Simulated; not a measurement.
# Ru3Rh: the cost of one run

Computed with an electronic-structure code (DFT PBE, scalar-relativistic, plane waves, PAW, unless a step's input says otherwise).

### Step 1. The system as given

The structure is cubic, space group Pm-3n (No. 223). The conventional cell has a = 4.802 Å, b = 4.802 Å, c = 4.802 Å, α = 90.00°, β = 90.00°, γ = 90.00°. Ru (site symmetry -4m2) has 2 Ru at 2.40 Å and 4 Rh at 2.68 Å as nearest neighbours. Around Rh (site symmetry m-3) lie 12 Ru at 2.68 Å.

Structure file:

```xyz
8
Lattice="4.8022 0.0000 0.0000 0.0000 4.8022 0.0000 0.0000 0.0000 4.8022" Properties=species:S:1:pos:R:3 pbc="T T T"
Ru    0.0000    2.4011    1.2006
Ru    0.0000    2.4011    3.6017
Ru    1.2006    0.0000    2.4011
Ru    3.6017    0.0000    2.4011
Ru    2.4011    3.6017    0.0000
Ru    2.4011    1.2006    0.0000
Rh    0.0000    0.0000    0.0000
Rh    2.4011    2.4011    2.4011
```

This is candidate A: A15 type (Pm-3n, No. 223).

(A quick probe on a coarse mesh, which set the mesh and smearing, is not shown.)

### Step 3. A loose first relaxation (candidate A)

Contents of input.yaml:

```yaml
crystal:
  lattice:
    - [4.80223093, 0.0, 0.0]
    - [0.0, 4.80223093, 0.0]
    - [0.0, 0.0, 4.80223093]
  atoms:
    - { symbol: Ru, position: [0.0, 0.5, 0.25] }
    - { symbol: Ru, position: [0.0, 0.5, 0.75] }
    - { symbol: Ru, position: [0.25, 0.0, 0.5] }
    - { symbol: Ru, position: [0.75, 0.0, 0.5] }
    - { symbol: Ru, position: [0.5, 0.75, 0.0] }
    - { symbol: Ru, position: [0.5, 0.25, 0.0] }
    - { symbol: Rh, position: [0.0, 0.0, 0.0] }
    - { symbol: Rh, position: [0.5, 0.5, 0.5] }
basis:
  ecutwfc: 420
kpoints:
  mp_grid: { grid: [4, 4, 4] }
hamiltonian:
  xc: pbe
scf:
  occupations: { method: gaussian, width: 0.1 }
  lower_state_search: "off"
output:
  forces: true
  stress: true
  eigenvalues: true
relax:
  adjacent_minimum: "off"
  f_tol: 0.04
  max_steps: 70
  cell: { stress_tol: 0.4 }
```

Launch:

```console
> dft run input.yaml --threads 1 --pin off --max-ram 2560MiB --backend cpu --events-out ev --progress --plain --runs-dir out
```

**Question.** How long does this run take on 1 thread of Arm Neoverse V2, shared host, and how much memory does it need?

About 22 s, with a peak of 0.42 GiB.
